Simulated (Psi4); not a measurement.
# C2H4AlCl (SMILES C=[CH][AlH][Cl]): B3LYP/6-31G(d) (Cartesian functions)

Aim: the vertical singlet–triplet gap of C2H4AlCl at B3LYP/6-31G* (Cartesian functions), from 2 runs. 

The calculation is run with Psi4 1.11.

### Step 1. Starting point

C2H4AlCl: 8 atoms, total charge 0, spin state singlet. SMILES: `C=[CH][AlH][Cl]`. The coordinates come from a PBE0-D4/def2-TZVP relaxation. This is one conformer, not always the lowest.

Bond lengths: C1–C2 1.335 Å, C2–Al3 1.929 Å, Al3–Cl4 2.104 Å, C1–H5 1.088 Å, C1–H6 1.088 Å, C2–H7 1.090 Å, Al3–H8 1.576 Å. Angles: C1–C2–Al3 121.5°, C2–Al3–Cl4 116.6°, C1–C2–H7 117.1°, Al3–C2–H7 121.4°, C2–C1–H5 121.8°, C2–C1–H6 122.6°, C2–Al3–H8 125.7°, Cl4–Al3–H8 117.6°, H5–C1–H6 115.6°.

### Step 2. Energy and forces at B3LYP/6-31G(d) (Cartesian functions)

The input, run.py:

```python
import numpy as np
from ase.calculators.psi4 import Psi4
from ase import Atoms

atoms = Atoms(['C', 'C', 'Al', 'Cl', 'H', 'H', 'H', 'H'], positions=[
    [-0.360500, 1.303800, -0.310600],
    [0.455600, 0.478900, 0.350300],
    [0.279600, -1.437300, 0.212700],
    [-1.264200, -2.156100, -1.022900],
    [-1.156200, 0.930300, -0.951000],
    [-0.276800, 2.387000, -0.246600],
    [1.226800, 0.936000, 0.970800],
    [1.187800, -2.499800, 0.941600],
])
calc = Psi4(atoms=atoms, method='b3lyp', basis='6-31G*', memory='2200MB', num_threads=1, charge=0, multiplicity=1, label='calc')
calc.psi4.set_options({'puream': False, 'e_convergence': 1e-09, 'd_convergence': 1e-08, 'scf_type': 'pk', 'dft_radial_points': 99, 'dft_spherical_points': 590})
atoms.calc = calc

forces = atoms.get_forces()
print(f'energy: {atoms.get_potential_energy():.6f} eV')
print('forces / eV A^-1')
print(np.round(forces, 5))
```

Launch:

```
$ python run.py
```

calc.dat:

```text
[...]
  Running in c1 symmetry.
[...]
  Nuclear repulsion =  172.957670444223368
[...]
  Multiplicity = 1
[...]
  Nalpha       = 23
  Nbeta        = 23
[...]
    Number of basis functions: 76
[...]
   @RKS iter   1:  -781.03614996045133   -3.81506e-01   8.84284e-03 DIIS/ADIIS
[...]
   @RKS iter  12:  -781.29164565874476   -4.54747e-13   1.50893e-09 DIIS
[...]
    Orbital Energies [Eh]
    ---------------------
    Doubly Occupied:
       1A   -101.523425     2A    -56.070588     3A    -10.206642
       4A    -10.181990     5A     -9.442304     6A     -7.202031
       7A     -7.198760     8A     -7.197809     9A     -4.158260
      10A     -2.715354    11A     -2.710461    12A     -2.706904
      13A     -0.804625    14A     -0.764569    15A     -0.574886
      16A     -0.471968    17A     -0.428357    18A     -0.400083
      19A     -0.345514    20A     -0.329146    21A     -0.324528
      22A     -0.293231    23A     -0.287354
[...]
  @RKS Final Energy:  -781.29164565874476
   => Energetics <=
    Nuclear Repulsion Energy =            172.9576704442233677
    One-Electron Energy =               -1421.7333212682992780
    Two-Electron Energy =                 515.2770781045677495
    DFT Exchange-Correlation Energy =     -47.7930729392366160
    Empirical Dispersion Energy =           0.0000000000000000
    VV10 Nonlocal Energy =                  0.0000000000000000
    Total Energy =                       -781.2916456587447556
[...]
 Multipole Moments:
 ------------------------------------------------------------------------------------
     Multipole            Electronic (a.u.)      Nuclear  (a.u.)        Total (a.u.)
 ------------------------------------------------------------------------------------
 L = 1.  Multiply by 2.5417464519 to convert [e a0] to [Debye]
 Dipole X            :         -2.1481650            2.5500808            0.4019158
 Dipole Y            :         -6.2125688            6.8795713            0.6670025
 Dipole Z            :         -1.7000209            2.0203277            0.3203068
 Magnitude           :                                                    0.8420362
[...]
  -Total Gradient:
     Atom            X                  Y                   Z
    ------   -----------------  -----------------  -----------------
       1        0.004992232147    -0.005154259971     0.004024668901
       2       -0.005107508515     0.005236381737    -0.004127982878
       3       -0.004510246008    -0.000597598225    -0.003622386859
       4        0.004793429669     0.002912836038     0.003842765918
       5        0.001160433372    -0.000636737855     0.000942892186
       6        0.000458032378    -0.002088575346     0.000373129023
       7       -0.001386705902    -0.000527050736    -0.001104284454
       8       -0.000396241369     0.000853987066    -0.000326237296
[...]
```

The script printed:

```text
energy: -21260.028568 eV
forces / eV A^-1
[[-0.25671  0.26504 -0.20696]
 [ 0.26264 -0.26927  0.21227]
 [ 0.23193  0.03073  0.18627]
 [-0.24649 -0.14978 -0.1976 ]
 [-0.05967  0.03274 -0.04849]
 [-0.02355  0.1074  -0.01919]
 [ 0.07131  0.0271   0.05678]
 [ 0.02038 -0.04391  0.01678]]
```

Wall time 18 s (1 thread of AMD EPYC 7R43 (Zen 3), shared host); peak memory 1.1 GiB.

### Step 3. The triplet: the energy at UB3LYP/6-31G(d) (Cartesian functions)

The input, job.json:

```json
{
 "schema_name": "qcschema_input",
 "schema_version": 1,
 "molecule": {
  "schema_name": "qcschema_molecule",
  "schema_version": 2,
  "symbols": ["C", "C", "Al", "Cl", "H", "H", "H", "H"],
  "geometry": [-0.68124627, 2.46382492, -0.58694893, 0.86095922, 0.90498984, 0.66197106, 0.52836742, -2.71610336, 0.40194475, -2.38899177, -4.0744385, -1.93300085, -2.18490135, 1.75801221, -1.79712954, -0.52307619, 4.51077626, -0.46600646, 2.31831601, 1.76878365, 1.83454612, 2.24461669, -4.72393737, 1.77936612],
  "molecular_charge": 0,
  "molecular_multiplicity": 3,
  "fix_symmetry": "c1",
  "fix_com": true,
  "fix_orientation": true
 },
 "driver": "energy",
 "model": {
  "method": "b3lyp",
  "basis": "6-31G*"
 },
 "keywords": {
  "reference": "uks",
  "puream": false,
  "e_convergence": 1e-09,
  "d_convergence": 1e-08,
  "scf_type": "pk",
  "dft_radial_points": 99,
  "dft_spherical_points": 590,
  "maxiter": 100
 }
}
```

Launch:

```
$ psi4 --qcschema job.json -n 1 --memory 2200MB
```

stdout:

```text
[...]
  Running in c1 symmetry.
[...]
  Nuclear repulsion =  172.957670528189368
[...]
  Multiplicity = 3
[...]
  Nalpha       = 24
  Nbeta        = 22
[...]
    Number of basis functions: 76
[...]
   @UKS iter   1:  -780.51508819688786    1.39556e-01   1.20625e-02 ADIIS/DIIS
[...]
   @UKS iter  16:  -781.14418149223934   -1.14824e-11   6.64315e-09 DIIS
[...]
   @S^2 Observed:                2.004945531E+00
[...]
    Orbital Energies [Eh]
    ---------------------
    Alpha Occupied:
       1A   -101.518315     2A    -56.052894     3A    -10.225094
       4A    -10.219973     5A     -9.437089     6A     -7.196731
       7A     -7.193751     8A     -7.192653     9A     -4.142066
      10A     -2.698867    11A     -2.694497    12A     -2.691299
      13A     -0.821897    14A     -0.798134    15A     -0.605516
      16A     -0.497307    17A     -0.449142    18A     -0.406173
      19A     -0.371204    20A     -0.341050    21A     -0.328937
      22A     -0.322547    23A     -0.298328    24A     -0.149130
    Alpha Virtual:
      25A     -0.021539    26A      0.004055    27A      0.040589
[...]
  @UKS Final Energy:  -781.14418149223934
   => Energetics <=
    Nuclear Repulsion Energy =            172.9576705281893680
    One-Electron Energy =               -1421.4649558438040913
    Two-Electron Energy =                 515.1798440053778450
    DFT Exchange-Correlation Energy =     -47.8167401820024196
    Empirical Dispersion Energy =           0.0000000000000000
    VV10 Nonlocal Energy =                  0.0000000000000000
    Total Energy =                       -781.1441814922393405
[...]
 Multipole Moments:
 ------------------------------------------------------------------------------------
     Multipole            Electronic (a.u.)      Nuclear  (a.u.)        Total (a.u.)
 ------------------------------------------------------------------------------------
 L = 1.  Multiply by 2.5417464519 to convert [e a0] to [Debye]
 Dipole X            :         31.2133052          -30.8108508            0.4024545
 Dipole Y            :         82.2386242          -81.0482749            1.1903494
 Dipole Z            :         26.1541491          -25.8348237            0.3193254
 Magnitude           :                                                    1.2964837
[...]
```

The result, in JSON:

```text
{
 "driver": "energy",
 "model": {
  "method": "b3lyp",
  "basis": "6-31G*"
 },
 "success": true,
 "return_result": -781.1441814922393,
 "properties": {
  "calcinfo_nbasis": 76,
  "calcinfo_nmo": 76,
  "calcinfo_nalpha": 24,
  "calcinfo_nbeta": 22,
  "calcinfo_natom": 8,
  "nuclear_repulsion_energy": 172.95767052818937,
  "return_energy": -781.1441814922393,
  "scf_one_electron_energy": -1421.464955843804,
  "scf_two_electron_energy": 515.1798440053778,
  "scf_xc_energy": -47.81674018200242,
  "scf_dipole_moment": [0.402454470790115, 1.1903493793811037, 0.31932539627889156],
  "scf_total_energy": -781.1441814922393,
  "scf_iterations": 16
 }
}
```

Wall time 28 s (1 thread of AMD EPYC 7R43 (Zen 3), shared host); peak memory 1.1 GiB.

### Step 4. Results

Level: B3LYP/6-31G* (Cartesian functions).

| quantity | value |
| --- | --- |
| singlet: total energy | -781.29165 Eh |
| singlet: dipole moment | 2.14 D |
| singlet: HOMO energy | -7.82 eV |
| singlet: LUMO energy | -1.72 eV |
| singlet: HOMO–LUMO gap | 6.10 eV |
| singlet: largest force on an atom | 0.432 eV/Å |
| triplet: total energy | -781.14418 Eh |
| triplet: dipole moment | 3.30 D |
| triplet: HOMO energy (highest over α and β) | -4.06 eV |
| triplet: ⟨S²⟩ | 2.005 |
| vertical energy of the triplet above the singlet | 4.013 eV |

At this shape the triplet lies 4.01 eV (93 kcal/mol) above the singlet. The largest force (singlet) is 0.43 eV/Å: the shape isn't a stationary point for this species at this level.
